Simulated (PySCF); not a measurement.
# C₆H₇FOSi: NMR shifts and electronic excitations in gas and solvents

Aim: compute the NMR shifts and electronic excitations of C₆H₇FOSi (`F[SiH2]Oc1ccccc1`), and see what a dielectric continuum does where one was used.

The runs use PySCF 2.14.0, with density-fitted response routines of our own; the level of theory stands in each step. All values are computed, except where a source is named. Atoms count from 0, in the outputs and in this text.

## Step 1: Starting geometry

16 atoms, charge 0, multiplicity 1; geometry from: GFN2-xTB.

Bonds of the start (Å): F0–Si1 1.61, Si1–O2 1.61, O2–C3 1.36, C3–C4 1.39, C4–C5 1.38, C5–C6 1.38, C6–C7 1.38, C7–C8 1.38, C8–C3 1.39, Si1–H9 1.45, Si1–H10 1.44, C4–H11 1.08, C5–H12 1.08, C6–H13 1.08, C7–H14 1.08, C8–H15 1.08.

## Step 2: Optimising the geometry at PBE0-D3(BJ)/def2-SVP

The job: settings as JSON, then the geometry in Å.

```
{"job": {"xc": "PBE0", "basis": "def2-SVP", "d3": "d3bj", "grid": 1, "kind": "geom"}, "charge": 0, "multiplicity": 1}
F      3.256905    -1.086427    -0.573029
Si     2.953616     0.130842     0.435923
O      1.517043     0.779760     0.105732
C      0.222911     0.375219     0.118266
C     -0.135139    -0.950098     0.324704
C     -1.470397    -1.310755     0.320301
C     -2.452859    -0.358334     0.110729
C     -2.094154     0.963313    -0.095905
C     -0.762482     1.333973    -0.092483
H      3.037630    -0.484384     1.749527
H      3.839757     1.219966     0.099790
H      0.638121    -1.687068     0.480623
H     -1.742488    -2.343359     0.480197
H     -3.493410    -0.645156     0.107189
H     -2.854873     1.711794    -0.260816
H     -0.467780     2.359658    -0.252226
```

Output:

```text
step   0  E = -696.54607233  max force = 0.028396
step   1  E = -696.55065695  max force = 0.003900
step   2  E = -696.55094336  max force = 0.005149
step   3  E = -696.55117514  max force = 0.004233
step   4  E = -696.55138781  max force = 0.002458
step   5  E = -696.55146000  max force = 0.005012
step   6  E = -696.55172680  max force = 0.002008
step   7  E = -696.55177784  max force = 0.001832
step   8  E = -696.55181286  max force = 0.000820
step   9  E = -696.55181087  max force = 0.001731
step  10  E = -696.55182498  max force = 0.000392
optimisation converged
```

Wall time 4.9 min (1 thread, shared host).

Relaxation path:

```tsv
step	energy from step 0 (eV)	largest force component (eV/Å)
0	0.0000	1.4602
1	-0.1248	0.2005
2	-0.1325	0.2648
3	-0.1389	0.2177
4	-0.1446	0.1264
5	-0.1466	0.2577
6	-0.1539	0.1033
7	-0.1553	0.0942
8	-0.1562	0.0422
9	-0.1562	0.0890
10	-0.1565	0.0202
```

Distances of close pairs at the start and the end, largest changes first:

```tsv
bond	before (Å)	after (Å)	change (Å)
Si1–O2	1.611	1.657	+0.046
Si1–H10	1.444	1.478	+0.035
Si1–H9	1.453	1.484	+0.031
C4–H11	1.080	1.092	+0.013
F0–Si1	1.610	1.623	+0.013
C5–H12	1.080	1.093	+0.013
C7–H14	1.080	1.093	+0.013
C6–H13	1.079	1.092	+0.013
```

The end geometry stands in the next job.

```tsv
at the end point	value
point group (found at 0.08 Å tolerance)	C1
rotational constants (GHz, main isotopes)	3.605, 0.804, 0.677
dipole moment (D)	1.19
```

## Step 3: Shielding tensors: PBE0/pcSseg-1 in benzene

The job: settings as JSON, then the geometry in Å.

```
{"job": {"kind": "nmr", "xc": "PBE0", "basis": "pcSseg-1", "solvent": "benzene", "pop": true}, "charge": 0, "multiplicity": 1}
F      2.971319    -1.504702    -0.153201
Si     2.674835    -0.015112     0.418288
O      1.289896     0.586713    -0.263377
C      0.010356     0.156923    -0.081529
C     -0.294539    -1.199674     0.062799
C     -1.620587    -1.590841     0.240223
C     -2.641785    -0.643335     0.266433
C     -2.327790     0.707511     0.112304
C     -1.007441     1.112606    -0.059994
H      2.519955    -0.139897     1.889259
H      3.764723     0.883022    -0.019256
H      0.505796    -1.941808     0.015750
H     -1.853690    -2.652411     0.352252
H     -3.679312    -0.955504     0.402216
H     -3.121316     1.458484     0.128861
H     -0.742031     2.164585    -0.179853
```

Method: GIAO PBE0/pcSseg-1 NMR shielding, non-relativistic, IEF-PCM benzene.

Output:

```text
coarse grid: 14656 points
cycle   1  E = -696.6983177452  dE =  1.378e+00  |g| = 7.873e-01  |ddm| = 3.951e+00
cycle   2  E = -696.6002629148  dE =  9.805e-02  |g| = 1.120e+00  |ddm| = 1.396e+00
cycle   3  E = -696.8079782879  dE = -2.077e-01  |g| = 8.802e-02  |ddm| = 8.353e-01
cycle   4  E = -696.8093460746  dE = -1.368e-03  |g| = 3.821e-02  |ddm| = 1.007e-01
cycle   5  E = -696.8096573861  dE = -3.113e-04  |g| = 1.223e-02  |ddm| = 3.851e-02
cycle   6  E = -696.8096837278  dE = -2.634e-05  |g| = 3.180e-03  |ddm| = 1.160e-02
cycle   7  E = -696.8096856247  dE = -1.897e-06  |g| = 7.594e-04  |ddm| = 2.936e-03
final grid: 139592 points
cycle   8  E = -696.8780379410  dE = -2.722e-05  |g| = 9.247e-03  |ddm| = 4.051e-02
cycle   9  E = -696.8780198190  dE =  1.812e-05  |g| = 1.366e-02  |ddm| = 1.745e-02
cycle  10  E = -696.8780550379  dE = -3.522e-05  |g| = 1.390e-03  |ddm| = 1.057e-02
cycle  11  E = -696.8780554537  dE = -4.159e-07  |g| = 2.125e-04  |ddm| = 1.350e-03
cycle  12  E = -696.8780554609  dE = -7.127e-09  |g| = 1.052e-04  |ddm| = 2.508e-04
cycle  13  E = -696.8780554635  dE = -2.666e-09  |g| = 3.035e-05  |ddm| = 1.151e-04
cycle  14  E = -696.8780554638  dE = -2.335e-10  |g| = 6.900e-06  |ddm| = 3.303e-05
converged SCF energy = -696.8780554638

GIAO shielding tensors (ppm)
atom      isotropic    diamagn.    paramagn.     s11        s22        s33       span
  0 F      334.833     470.369    -135.536    252.467    347.077    404.955    152.487
  1 Si     373.489     878.430    -504.941    352.515    373.693    394.260     41.745
  2 O      190.136     399.659    -209.523    150.018    173.437    246.954     96.937
  3 C       22.621     252.924    -230.303    -72.978     28.373    112.468    185.446
  4 C       61.094     257.035    -195.941    -27.842     50.926    160.197    188.039
  5 C       48.576     253.711    -205.135    -61.270     33.553    173.445    234.715
  6 C       56.242     254.114    -197.872    -51.972     42.828    177.869    229.840
  7 C       48.548     253.665    -205.117    -60.938     32.868    173.715    234.654
  8 C       59.381     252.751    -193.370    -30.924     47.206    161.860    192.783
  9 H       26.278      29.043      -2.765     23.537     24.379     30.918      7.381
 10 H       26.240      27.752      -1.512     22.342     24.270     32.107      9.764
 11 H       23.964      33.132      -9.168     18.902     23.987     29.004     10.102
 12 H       23.743      29.719      -5.976     20.263     24.191     26.773      6.510
 13 H       23.989      28.895      -4.906     20.759     24.882     26.326      5.568
 14 H       23.719      29.197      -5.478     20.324     24.422     26.411      6.088
 15 H       23.986      31.430      -7.444     20.226     23.860     27.872      7.646
```

It took 65 s on 1 thread, shared host.

Shifts follow as δ = σ(reference) − σ, with reference shieldings (ppm) from runs at the same level and on the same kind of geometry: ¹H TMS 31.25, ¹³C TMS 184.9, ²⁹Si TMS 351.9, ¹⁹F CFCl3 178.7, ¹⁷O H2O 338.8. The references are single molecules in the same continuum, so shifts against H2O, NH3, PH3, H3PO4 or CFCl3 are not on the usual liquid scales and can be off by tens of ppm. Atoms listed in one row are averaged.

```tsv
atoms	environment	σ (ppm)	δ (ppm)
C3	aromatic carbon bearing oxygen	22.6	162.3
C5, C7	aromatic CH	48.6	136.3
C6	aromatic CH	56.2	128.6
C4, C8	aromatic CH	60.2	124.6
H12, H14	hydrogen on an aromatic CH	23.73	7.52
H11, H15	hydrogen on an aromatic CH	23.98	7.28
H13	hydrogen on an aromatic CH	23.99	7.27
H9, H10	hydrogen on a silicon bonded to F, O	26.26	5.00
F0	fluorine bonded to Si	334.8	-156.1
Si1	silicon bonded to F, O, 2 H	373.5	-21.6
O2	oxygen bonded to C, Si	190.1	148.6
```

The run also stored atomic charges by several schemes (e):

```tsv
atoms	Mulliken	IAO	Hirshfeld	ESP fit
F0	-0.44	-0.54	-0.21	-0.32
Si1	1.05	1.25	0.49	0.78
O2	-0.64	-0.59	-0.20	-0.49
C3	0.25	0.20	0.07	0.50
C4, C8	-0.14	-0.20	-0.07	-0.36
C5, C7	-0.09	-0.14	-0.05	-0.09
C6	-0.09	-0.17	-0.06	-0.25
```

Mayer bond orders: F0–Si1 0.89, Si1–O2 0.95, O2–C3 0.84, C3–C4 1.41, C4–C5 1.43, C5–C6 1.43, C6–C7 1.42, C7–C8 1.44, C8–C3 1.41.

Ring of atoms C3, C4, C5, C6, C7, C8: NICS(0) -9.6, NICS(1) -11.2, NICS(1)zz -27.6 ppm (means of both faces).

## Step 4: NMR shieldings: PBE0/pcSseg-1 in cyclohexane

Same as in step 3 but for these lines:

```diff
@@ -1,2 +1,2 @@
-{"job": {"kind": "nmr", "xc": "PBE0", "basis": "pcSseg-1", "solvent": "benzene", "pop": true}, "charge": 0, "multiplicity": 1}
+{"job": {"kind": "nmr", "xc": "PBE0", "basis": "pcSseg-1", "solvent": "cyclohexane", "pop": false}, "charge": 0, "multiplicity": 1}
 F      2.971319    -1.504702    -0.153201
```

With the program's defaults for keys left out, this is: GIAO PBE0/pcSseg-1 NMR shielding, non-relativistic, IEF-PCM cyclohexane.

Output:

```text
coarse grid: 14656 points
cycle   1  E = -696.6977091940  dE =  1.379e+00  |g| = 7.878e-01  |ddm| = 3.952e+00
cycle   2  E = -696.5988174953  dE =  9.889e-02  |g| = 1.123e+00  |ddm| = 1.403e+00
cycle   3  E = -696.8076157417  dE = -2.088e-01  |g| = 8.825e-02  |ddm| = 8.394e-01
cycle   4  E = -696.8089876742  dE = -1.372e-03  |g| = 3.844e-02  |ddm| = 1.013e-01
cycle   5  E = -696.8093033021  dE = -3.156e-04  |g| = 1.229e-02  |ddm| = 3.895e-02
cycle   6  E = -696.8093299957  dE = -2.669e-05  |g| = 3.232e-03  |ddm| = 1.176e-02
cycle   7  E = -696.8093319705  dE = -1.975e-06  |g| = 7.791e-04  |ddm| = 3.015e-03
final grid: 139592 points
cycle   8  E = -696.8776869697  dE = -2.715e-05  |g| = 9.267e-03  |ddm| = 4.045e-02
cycle   9  E = -696.8776686659  dE =  1.830e-05  |g| = 1.371e-02  |ddm| = 1.754e-02
cycle  10  E = -696.8777041334  dE = -3.547e-05  |g| = 1.390e-03  |ddm| = 1.062e-02
cycle  11  E = -696.8777045496  dE = -4.162e-07  |g| = 2.165e-04  |ddm| = 1.360e-03
cycle  12  E = -696.8777045570  dE = -7.383e-09  |g| = 1.078e-04  |ddm| = 2.572e-04
cycle  13  E = -696.8777045598  dE = -2.821e-09  |g| = 3.051e-05  |ddm| = 1.184e-04
cycle  14  E = -696.8777045600  dE = -2.417e-10  |g| = 7.080e-06  |ddm| = 3.359e-05
converged SCF energy = -696.8777045600

GIAO shielding tensors (ppm)
atom      isotropic    diamagn.    paramagn.     s11        s22        s33       span
  0 F      334.556     470.335    -135.779    252.079    346.810    404.779    152.700
  1 Si     373.642     878.433    -504.792    352.748    374.104    394.072     41.325
  2 O      190.041     399.626    -209.585    149.889    173.343    246.892     97.003
  3 C       22.621     252.903    -230.282    -72.948     28.343    112.469    185.417
  4 C       61.098     257.043    -195.945    -27.846     50.979    160.162    188.009
  5 C       48.614     253.722    -205.109    -61.250     33.730    173.360    234.610
  6 C       56.275     254.107    -197.832    -51.927     42.978    177.775    229.701
  7 C       48.592     253.672    -205.080    -60.903     33.054    173.626    234.530
  8 C       59.379     252.760    -193.381    -30.939     47.285    161.791    192.729
  9 H       26.283      29.056      -2.773     23.543     24.385     30.922      7.380
 10 H       26.246      27.763      -1.518     22.349     24.277     32.111      9.762
 11 H       23.971      33.140      -9.169     18.911     23.988     29.014     10.103
 12 H       23.757      29.728      -5.971     20.283     24.200     26.790      6.507
 13 H       24.004      28.897      -4.893     20.777     24.892     26.343      5.567
 14 H       23.734      29.205      -5.471     20.343     24.432     26.428      6.085
 15 H       23.998      31.444      -7.446     20.242     23.867     27.885      7.643
```

Wall time 63 s (1 thread, shared host).

This run: δ C3 162.2, C5 136.2, C6 128.5, C4 124.6, H12 7.51, H11 7.27 ppm (means over like atoms).

(Continued in part 2 of 2.)
